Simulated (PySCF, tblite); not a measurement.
**C₆H₁₃AlClN: geometry, infrared bands and NMR shifts**

What infrared bands and NMR shifts should C₆H₁₃AlClN (`CC[C@@H](C)C#[N+][AlH2-][CH2]Cl`) show?

Programs: tblite 0.8.0 and PySCF 2.14.0, with density-fitted response routines of our own. Each step states its level of theory. These are calculated values for one molecule in the gas phase, unless marked as measured. Atoms count from 0, in the outputs and in this text.

### Step 1. The molecule as given

22 atoms, charge 0, multiplicity 1; geometry from: force field or distance geometry start.

Bonds of the start (Å): C0–C1 1.49, C1–C2 1.51, C2–C3 1.50, C2–C4 1.45, C4–N5 1.15, N5–Al6 1.89, Al6–C7 2.00, C7–Cl8 1.77, C0–H9 1.12, C0–H10 1.09, C0–H11 1.14, C1–H12 1.12, C1–H13 1.14, C2–H14 1.11, C3–H15 1.10, C3–H16 1.11, C3–H17 1.12, Al6–H18 1.59, Al6–H19 1.60, C7–H20 1.08, C7–H21 1.12.

### Step 2. Optimising the geometry with GFN2-xTB

What the job is given:

```
{"job": {"kind": "relax", "xc": "GFN2-xTB", "basis": "xTB"}, "charge": 0, "multiplicity": 1}
C     -2.404300     1.306400     0.055000
C     -2.129300     0.040900     0.786200
C     -1.276800    -0.955800     0.035000
C     -1.864700    -1.416900    -1.263700
C      0.052000    -0.387100    -0.120200
N      1.109300     0.058400    -0.251000
Al     2.850400     0.760100    -0.433500
C      4.072200    -0.155300     0.855300
Cl     4.048700     0.744300     2.378200
H     -1.877300     2.150500     0.577300
H     -2.158300     1.310900    -1.005700
H     -3.517800     1.531500     0.130000
H     -3.102600    -0.457000     1.012200
H     -1.682700     0.255900     1.809200
H     -1.174100    -1.847700     0.685600
H     -1.924900    -0.550400    -1.933500
H     -2.827100    -1.952700    -1.143500
H     -1.139200    -2.141600    -1.702200
H      2.838400     2.310500    -0.095700
H      3.426700     0.513600    -1.904600
H      5.062300    -0.347500     0.468100
H      3.608500    -1.152500     1.060800
```

On the command line:

```sh
$ OMP_NUM_THREADS=1 python probes_run.py task.json out
```

The driver reads the jobs from task.json and runs them one after another.

The log of the run:

```text
step      E/eV     max force
  0    -761.05220    2.565
  1    -761.38428    1.771
  2    -761.47708    3.121
  3    -761.57061    2.172
  4    -761.63973    0.627
  5    -761.67822    0.487
  6    -761.70265    0.605
  7    -761.72420    0.465
  8    -761.73681    0.218
  9    -761.74656    0.245
 10    -761.75637    0.303
 11    -761.76861    0.347
 12    -761.78180    0.332
 13    -761.79491    0.365
 14    -761.80700    0.317
 15    -761.81842    0.243
 16    -761.82792    0.223
 17    -761.83566    0.231
 18    -761.84362    0.223
 19    -761.85237    0.276
 20    -761.86100    0.246
 21    -761.86841    0.178
 22    -761.87439    0.184
 23    -761.87955    0.153
 24    -761.88380    0.134
 25    -761.88682    0.114
 26    -761.88897    0.105
 27    -761.89102    0.119
 28    -761.89353    0.110
 29    -761.89660    0.113
 30    -761.90003    0.126
 31    -761.90363    0.145
 32    -761.90750    0.162
 33    -761.91184    0.156
 34    -761.91643    0.142
 35    -761.92070    0.162
 36    -761.92451    0.145
 37    -761.92865    0.174
 38    -761.93387    0.182
 39    -761.93875    0.182
 40    -761.94386    0.186
 41    -761.94988    0.225
 42    -761.95678    0.222
 43    -761.96408    0.209
 44    -761.97064    0.187
 45    -761.97518    0.294
 46    -761.98018    0.270
 47    -761.98498    0.165
 48    -761.98984    0.112
 49    -761.99166    0.091
 50    -761.99383    0.093
 51    -761.99557    0.102
 52    -761.99778    0.103
 53    -761.99948    0.103
 54    -762.00096    0.081
 55    -762.00234    0.078
 56    -762.00373    0.074
 57    -762.00493    0.069
 58    -762.00589    0.065
 59    -762.00664    0.061
 60    -762.00718    0.051
 61    -762.00773    0.057
 62    -762.00827    0.051
 63    -762.00892    0.062
 64    -762.00940    0.064
 65    -762.00998    0.048
 66    -762.01042    0.055
 67    -762.01089    0.050
 68    -762.01138    0.069
 69    -762.01192    0.071
 70    -762.01242    0.057
 71    -762.01291    0.066
 72    -762.01339    0.056
 73    -762.01384    0.047
 74    -762.01421    0.044
 75    -762.01454    0.044
 76    -762.01496    0.051
 77    -762.01558    0.064
 78    -762.01636    0.076
 79    -762.01714    0.068
 80    -762.01789    0.082
 81    -762.01875    0.087
 82    -762.01985    0.092
 83    -762.02100    0.093
 84    -762.02182    0.061
 85    -762.02202    0.096
 86    -762.02268    0.051
 87    -762.02311    0.040
 88    -762.02395    0.057
 89    -762.02454    0.049
 90    -762.02509    0.041
 91    -762.02553    0.044
 92    -762.02604    0.048
 93    -762.02667    0.064
 94    -762.02755    0.081
 95    -762.02869    0.077
 96    -762.03005    0.070
 97    -762.03155    0.079
 98    -762.03343    0.096
 99    -762.03586    0.122
100    -762.03623    0.247
101    -762.04166    0.129
102    -762.04527    0.116
103    -762.05364    0.235
104    -762.05797    0.444
105    -762.06566    0.312
106    -762.08083    0.328
107    -762.09591    0.292
108    -762.11018    0.305
109    -762.12356    0.269
110    -762.12940    0.336
111    -762.13773    0.247
112    -762.14468    0.275
113    -762.15380    0.187
114    -762.16226    0.356
115    -762.16805    0.276
116    -762.17409    0.197
117    -762.18038    0.250
118    -762.19195    0.281
119    -762.20694    0.272
120    -762.22046    0.342
121    -762.20803    0.640
122    -762.23482    0.277
123    -762.23910    0.196
124    -762.24498    0.193
125    -762.25043    0.147
126    -762.25278    0.121
127    -762.25569    0.098
128    -762.25765    0.094
129    -762.25977    0.105
130    -762.26228    0.103
131    -762.26462    0.087
132    -762.26727    0.094
133    -762.27044    0.118
134    -762.27419    0.145
135    -762.27790    0.149
136    -762.28104    0.131
137    -762.28354    0.107
138    -762.28558    0.108
139    -762.28724    0.106
140    -762.28861    0.090
141    -762.28981    0.066
142    -762.29114    0.088
143    -762.29232    0.103
144    -762.29348    0.076
145    -762.29428    0.064
146    -762.29482    0.060
147    -762.29527    0.048
148    -762.29582    0.058
149    -762.29654    0.070
150    -762.29741    0.074
151    -762.29821    0.067
152    -762.29882    0.054
153    -762.29930    0.044
154    -762.29971    0.050
155    -762.30004    0.048
156    -762.30025    0.032
157    -762.30038    0.020
158    -762.30051    0.026
159    -762.30068    0.039
160    -762.30090    0.045
161    -762.30121    0.038
162    -762.30161    0.048
163    -762.30211    0.056
164    -762.30267    0.054
165    -762.30326    0.054
166    -762.30384    0.048
167    -762.30436    0.038
168    -762.30477    0.042
169    -762.30507    0.048
170    -762.30533    0.036
171    -762.30562    0.041
172    -762.30602    0.049
173    -762.30653    0.043
174    -762.30688    0.038
175    -762.30730    0.048
176    -762.30775    0.051
177    -762.30817    0.041
178    -762.30846    0.032
179    -762.30864    0.032
180    -762.30879    0.033
181    -762.30895    0.026
182    -762.30911    0.025
183    -762.30922    0.028
184    -762.30933    0.027
185    -762.30949    0.025
186    -762.30969    0.034
187    -762.30995    0.033
188    -762.31024    0.041
189    -762.31059    0.045
190    -762.31099    0.038
191    -762.31141    0.042
192    -762.31178    0.036
193    -762.31211    0.042
194    -762.31249    0.051
195    -762.31295    0.051
196    -762.31333    0.076
197    -762.31415    0.050
198    -762.31508    0.049
199    -762.31597    0.058
200    -762.31662    0.053
201    -762.31718    0.054
202    -762.31752    0.049
203    -762.31779    0.042
204    -762.31806    0.041
205    -762.31844    0.035
206    -762.31877    0.041
207    -762.31919    0.045
208    -762.31982    0.092
209    -762.32060    0.086
210    -762.32135    0.112
211    -762.32200    0.048
212    -762.32263    0.046
213    -762.32317    0.064
214    -762.32363    0.043
215    -762.32401    0.045
216    -762.32428    0.031
217    -762.32458    0.037
218    -762.32474    0.031
219    -762.32498    0.026
220    -762.32516    0.028
221    -762.32538    0.040
222    -762.32565    0.048
223    -762.32605    0.055
224    -762.32653    0.042
225    -762.32697    0.033
226    -762.32731    0.049
227    -762.32762    0.055
228    -762.32792    0.035
229    -762.32814    0.028
230    -762.32828    0.028
231    -762.32837    0.021
232    -762.32845    0.019
233    -762.32852    0.014
234    -762.32856    0.013
235    -762.32860    0.017
236    -762.32863    0.020
237    -762.32869    0.020
238    -762.32875    0.019
239    -762.32882    0.022
240    -762.32889    0.022
241    -762.32896    0.017
242    -762.32907    0.025
243    -762.32925    0.037
244    -762.32952    0.050
245    -762.32984    0.054
246    -762.33009    0.031
247    -762.33024    0.029
248    -762.33036    0.027
249    -762.33048    0.030
250    -762.33060    0.024
251    -762.33066    0.018
252    -762.33069    0.016
253    -762.33072    0.017
254    -762.33076    0.017
255    -762.33081    0.016
256    -762.33086    0.018
257    -762.33092    0.016
258    -762.33098    0.020
259    -762.33104    0.025
260    -762.33110    0.016
261    -762.33115    0.014
262    -762.33120    0.014
263    -762.33125    0.013
264    -762.33129    0.014
265    -762.33132    0.016
266    -762.33135    0.015
267    -762.33138    0.010
268    -762.33141    0.009
```

Hardware: 1 thread of Arm Neoverse N1, shared host.

Relaxation path: (not every step is listed)

| step | energy from step 0 (eV) | largest force (eV/Å) |
| --- | --- | --- |
| 0 | 0.0000 | 2.5648 |
| 1 | -0.3321 | 1.7711 |
| 2 | -0.4249 | 3.1213 |
| 3 | -0.5184 | 2.1721 |
| 4 | -0.5875 | 0.6273 |
| 5 | -0.6260 | 0.4875 |
| 6 | -0.6504 | 0.6050 |
| 7 | -0.6720 | 0.4654 |
| 8 | -0.6846 | 0.2182 |
| 33 | -0.8596 | 0.1560 |
| 58 | -0.9537 | 0.0653 |
| 83 | -0.9688 | 0.0933 |
| 108 | -1.0580 | 0.3052 |
| 133 | -1.2182 | 0.1185 |
| 158 | -1.2483 | 0.0257 |
| 183 | -1.2570 | 0.0276 |
| 208 | -1.2676 | 0.0922 |
| 233 | -1.2763 | 0.0139 |
| 258 | -1.2788 | 0.0200 |
| 263 | -1.2790 | 0.0132 |
| 264 | -1.2791 | 0.0143 |
| 265 | -1.2791 | 0.0164 |
| 266 | -1.2792 | 0.0154 |
| 267 | -1.2792 | 0.0102 |
| 268 | -1.2792 | 0.0094 |

Distances of close pairs at the start and the end, largest changes first:

| bond | before (Å) | after (Å) | change (Å) |
| --- | --- | --- | --- |
| Al6–Cl8 | 3.056 | 2.294 | -0.763 |
| N5–Al6 | 1.886 | 2.007 | +0.121 |
| C7–Cl8 | 1.769 | 1.832 | +0.064 |
| C0–H11 | 1.138 | 1.087 | -0.052 |
| C1–H13 | 1.137 | 1.092 | -0.045 |
| C2–C3 | 1.498 | 1.534 | +0.036 |
| C0–C1 | 1.487 | 1.523 | +0.036 |
| C1–C2 | 1.511 | 1.545 | +0.034 |

The final coordinates are the input of the step that follows.

### Step 3. Infrared spectrum with GFN2-xTB

What the job is given:

```
{"job": {"kind": "ir", "xc": "GFN2-xTB", "basis": "xTB"}, "charge": 0, "multiplicity": 1}
C     -1.675907     1.351694    -0.069256
C     -2.127610     0.075485     0.628859
C     -1.460483    -1.198407     0.062885
C     -1.786952    -1.450353    -1.415050
C     -0.045364    -1.053338     0.219402
N      1.082807    -0.879580     0.335124
Al     2.242550     0.758253     0.365121
C      4.075208    -0.070814     0.593888
Cl     4.304932     1.746420     0.540632
H     -0.592554     1.462088    -0.010433
H     -1.972214     1.357055    -1.114981
H     -2.130950     2.211806     0.415033
H     -3.209419    -0.041258     0.532493
H     -1.888390     0.145906     1.692097
H     -1.790050    -2.059663     0.657256
H     -1.326872    -0.694222    -2.044836
H     -2.864247    -1.422826    -1.558026
H     -1.417596    -2.425004    -1.725011
H      1.529639     1.388894     1.610931
H      1.807975     1.259815    -1.055817
H      4.714479    -0.459307    -0.202936
H      4.520608    -0.384044     1.541777
```

The log of the run:

```text
mode    cm-1     km/mol
  1      23.6      0.52
  2      43.5      1.51
  3      48.5      1.51
  4      92.3      1.85
  5      98.6      1.19
  6     116.2      0.20
  7     151.3      0.92
  8     179.2      0.61
  9     214.2      4.40
 10     227.2      9.32
 11     269.1      0.25
 12     286.1      0.95
 13     300.2      6.33
 14     346.4     52.61
 15     398.5     18.04
 16     489.2     95.15
 17     524.2     31.45
 18     536.0      2.99
 19     577.9     25.64
 20     596.4      2.71
 21     630.2     82.93
 22     685.3    700.39
 23     781.1    504.01
 24     813.8      2.29
 25     827.6      2.57
 26     932.4      5.35
 27    1014.7      1.91
 28    1021.2      5.31
 29    1032.9      2.90
 30    1034.7      7.48
 31    1087.8      1.59
 32    1104.8      4.23
 33    1137.9      0.15
 34    1150.9      3.07
 35    1234.8      3.86
 36    1244.3      0.96
 37    1294.0      1.36
 38    1335.7      0.78
 39    1403.6      5.37
 40    1421.1      5.21
 41    1434.3     10.74
 42    1473.8      1.28
 43    1482.2      5.07
 44    1486.9      8.99
 45    1491.5      4.25
 46    1504.5      1.34
 47    1664.7    433.41
 48    1687.9     89.51
 49    2362.9    287.30
 50    2912.1     10.67
 51    2932.6     28.18
 52    2939.7     11.43
 53    2975.5     24.40
 54    2989.8     20.03
 55    3010.1     22.85
 56    3045.7     27.80
 57    3047.1     10.77
 58    3049.5     19.80
 59    3052.9     20.50
 60    3063.1     12.43
```

Which atoms move in the most intense modes:

| cm⁻¹ | km/mol | atoms |
| --- | --- | --- |
| 346 | 52.6 | Al6 41 %, C4 27 % |
| 489 | 95.2 | H19 24 %, H18 24 %, H20 15 %, H21 15 % |
| 630 | 82.9 | C7 59 %, Cl8 16 % |
| 685 | 700.4 | H18 45 %, H19 43 % |
| 781 | 504.0 | H19 41 %, H18 41 %, Al6 12 % |
| 1665 | 433.4 | H19 54 %, H18 41 % |
| 1688 | 89.5 | H18 55 %, H19 43 % |
| 2363 | 287.3 | C4 60 %, N5 39 % |

The optimised geometry no longer has the bonds of the starting formula, so what follows describes that rearranged structure.

### Step 4. NMR shieldings: PBE0/pcSseg-1

The job, as its differences from that of step 3:

```diff
@@ -1,2 +1,2 @@
-{"job": {"kind": "ir", "xc": "GFN2-xTB", "basis": "xTB"}, "charge": 0, "multiplicity": 1}
+{"job": {"kind": "nmr", "xc": "PBE0", "basis": "pcSseg-1"}, "charge": 0, "multiplicity": 1}
 C     -1.675907     1.351694    -0.069256
```

Level: GIAO PBE0/pcSseg-1 NMR shielding, non-relativistic, gas phase.

The log of the run:

```text
coarse grid: 18888 points
cycle   1  E = -993.0042015644  dE =  8.474e-01  |g| = 5.204e-01  |ddm| = 4.062e+00
cycle   2  E = -992.8806182293  dE =  1.236e-01  |g| = 9.478e-01  |ddm| = 1.052e+00
cycle   3  E = -993.0685209753  dE = -1.879e-01  |g| = 1.913e-01  |ddm| = 6.397e-01
cycle   4  E = -993.0762634324  dE = -7.742e-03  |g| = 4.994e-02  |ddm| = 1.554e-01
cycle   5  E = -993.0768298340  dE = -5.664e-04  |g| = 8.911e-03  |ddm| = 4.352e-02
cycle   6  E = -993.0768470856  dE = -1.725e-05  |g| = 3.127e-03  |ddm| = 1.173e-02
cycle   7  E = -993.0768492732  dE = -2.188e-06  |g| = 8.655e-04  |ddm| = 3.251e-03
final grid: 171712 points
cycle   8  E = -993.1292602193  dE = -5.705e-05  |g| = 8.731e-03  |ddm| = 3.808e-02
cycle   9  E = -993.1292565278  dE =  3.692e-06  |g| = 9.386e-03  |ddm| = 1.471e-02
cycle  10  E = -993.1292785680  dE = -2.204e-05  |g| = 9.883e-04  |ddm| = 7.798e-03
cycle  11  E = -993.1292787306  dE = -1.625e-07  |g| = 4.971e-04  |ddm| = 1.077e-03
cycle  12  E = -993.1292787768  dE = -4.619e-08  |g| = 1.696e-04  |ddm| = 3.504e-04
cycle  13  E = -993.1292787826  dE = -5.888e-09  |g| = 4.863e-05  |ddm| = 1.483e-04
cycle  14  E = -993.1292787832  dE = -5.600e-10  |g| = 1.095e-05  |ddm| = 4.734e-05
converged SCF energy = -993.1292787832

GIAO shielding tensors (ppm)
atom      isotropic    diamagn.    paramagn.     s11        s22        s33       span
  0 C      174.866     250.443     -75.577    164.906    175.910    183.780     18.874
  1 C      155.754     249.362     -93.608    145.528    151.093    170.640     25.112
  2 C      161.485     251.764     -90.279    149.830    164.432    170.193     20.363
  3 C      169.884     247.443     -77.559    151.318    169.878    188.456     37.138
  4 C       49.329     271.082    -221.753    -66.807    -58.685    273.479    340.286
  5 N       10.431     337.020    -326.589   -138.736   -132.950    302.980    441.716
  6 Al     512.484     792.090    -279.606    403.416    499.770    634.266    230.850
  7 C      155.536     256.150    -100.614    117.846    144.180    204.582     86.736
  8 Cl     996.077    1145.148    -149.071    896.240   1044.053   1047.938    151.698
  9 H       29.882      32.737      -2.855     24.384     27.944     37.317     12.933
 10 H       30.514      31.426      -0.911     26.198     29.561     35.784      9.586
 11 H       30.412      29.236       1.176     25.974     27.386     37.875     11.901
 12 H       30.101      30.442      -0.342     25.324     28.194     36.784     11.460
 13 H       29.494      31.684      -2.190     25.584     27.639     35.259      9.675
 14 H       28.954      30.600      -1.646     25.541     25.880     35.441      9.900
 15 H       29.869      30.697      -0.827     25.866     29.637     34.105      8.238
 16 H       30.773      29.121       1.652     25.984     28.247     38.086     12.102
 17 H       30.221      28.926       1.295     25.693     27.741     37.231     11.538
 18 H       27.646      29.098      -1.451     22.852     28.819     31.268      8.417
 19 H       27.597      29.106      -1.509     22.936     28.691     31.165      8.230
 20 H       29.035      31.123      -2.088     24.147     27.106     35.853     11.706
 21 H       29.056      30.982      -1.927     24.113     27.151     35.903     11.790
```

It took 93 s on 1 thread of Arm Neoverse N1, shared host; peak memory 1.1 GiB.

The references, computed at this level on geometries of the same kind, shield at (ppm): 1H TMS 31.72, 13C TMS 186.9, 15N NH3 267.7, 27Al AlH4- 490.0, 35Cl HCl 950. Their shielding less the atom's gives the shift. The references are single molecules in the gas phase, so shifts against H2O, NH3, PH3, H3PO4 or CFCl3 are not on the usual liquid scales and can be off by tens of ppm. Shifts against hydride references such as AlH4− lie on their own scale. Each atom is listed at this fixed geometry, with no averaging over motion; a spectrum would average atoms that exchange fast.

| atoms | σ (ppm) | δ (ppm) |
| --- | --- | --- |
| C4 | 49.3 | 137.6 |
| C7 | 155.5 | 31.4 |
| C1 | 155.8 | 31.2 |
| C2 | 161.5 | 25.4 |
| C3 | 169.9 | 17.0 |
| C0 | 174.9 | 12.1 |
| H19 | 27.60 | 4.12 |
| H18 | 27.65 | 4.07 |
| H14 | 28.95 | 2.76 |
| H20 | 29.04 | 2.68 |
| H21 | 29.06 | 2.66 |
| H13 | 29.49 | 2.22 |
| H15 | 29.87 | 1.85 |
| H9 | 29.88 | 1.84 |
| H12 | 30.10 | 1.62 |
| H17 | 30.22 | 1.50 |
| H11 | 30.41 | 1.31 |
| H10 | 30.51 | 1.20 |
| H16 | 30.77 | 0.94 |
| N5 | 10.4 | 257.3 |
| Al6 | 512.5 | -22.5 |
| Cl8 | 996 | -46 |

The run also stored atomic charges by several schemes (e):

| atoms | Mulliken | IAO | Hirshfeld | ESP fit |
| --- | --- | --- | --- | --- |
| C0 | -0.30 | -0.42 | -0.11 | -0.04 |
| C1 | -0.22 | -0.24 | -0.05 | -0.10 |
| C2 | -0.35 | -0.14 | 0.01 | 0.22 |
| C3 | -0.21 | -0.41 | -0.10 | -0.40 |
| C4 | 0.40 | 0.26 | 0.19 | 0.29 |
| N5 | -0.44 | -0.20 | -0.11 | -0.34 |
| Al6 | 0.78 | 0.55 | 0.24 | 0.62 |
| C7 | -0.53 | -0.59 | -0.19 | -0.51 |
| Cl8 | -0.18 | -0.03 | 0.00 | -0.11 |

Mayer bond orders: C0–C1 1.05, C1–C2 1.00, C2–C3 1.00, C2–C4 0.99, C4–N5 2.66, N5–Al6 0.33, Al6–C7 0.65, C7–Cl8 0.80.

### Step 5. Results

```
                                 quantity                                                                             value
strongest single infrared mode (GFN2-xTB)                                                              685 cm⁻¹, 700 km/mol
             zero-point energy (GFN2-xTB)                                                                    106.2 kcal/mol
   13C shifts against TMS (PBE0/pcSseg-1)                                           137.6, 31.4, 31.2, 25.4, 17.0, 12.1 ppm
    1H shifts against TMS (PBE0/pcSseg-1)  4.12, 4.07, 2.76, 2.68, 2.66, 2.22, 1.85, 1.84, 1.62, 1.50, 1.31, 1.20, 0.94 ppm
   15N shifts against NH3 (PBE0/pcSseg-1)                                                                         257.3 ppm
27Al shifts against AlH4- (PBE0/pcSseg-1)                                                                         -22.5 ppm
  35Cl shifts against HCl (PBE0/pcSseg-1)                                                                           -46 ppm
```

The optimisation took 268 steps and gained 1.279 eV; among the close pairs (by a distance rule), Al6–Cl8 changed most, from 3.056 to 2.294 Å. No mode is imaginary among the 60: a minimum at this level. The strongest single mode, at 685 cm⁻¹, moves mainly H18 and H19. GFN2-xTB is a fitted tight-binding method: band positions and strengths are rough. Its intensities can rank the bands wrongly. The structure rearranged or came apart on optimisation; the results belong to the end geometry, not to the formula as drawn. Shifts at one fixed geometry are not the observed spectrum, which averages over the motion. At PBE0/pcSseg-1: The largest span, 442 ppm, is at N5, where the paramagnetic term is -327 ppm.
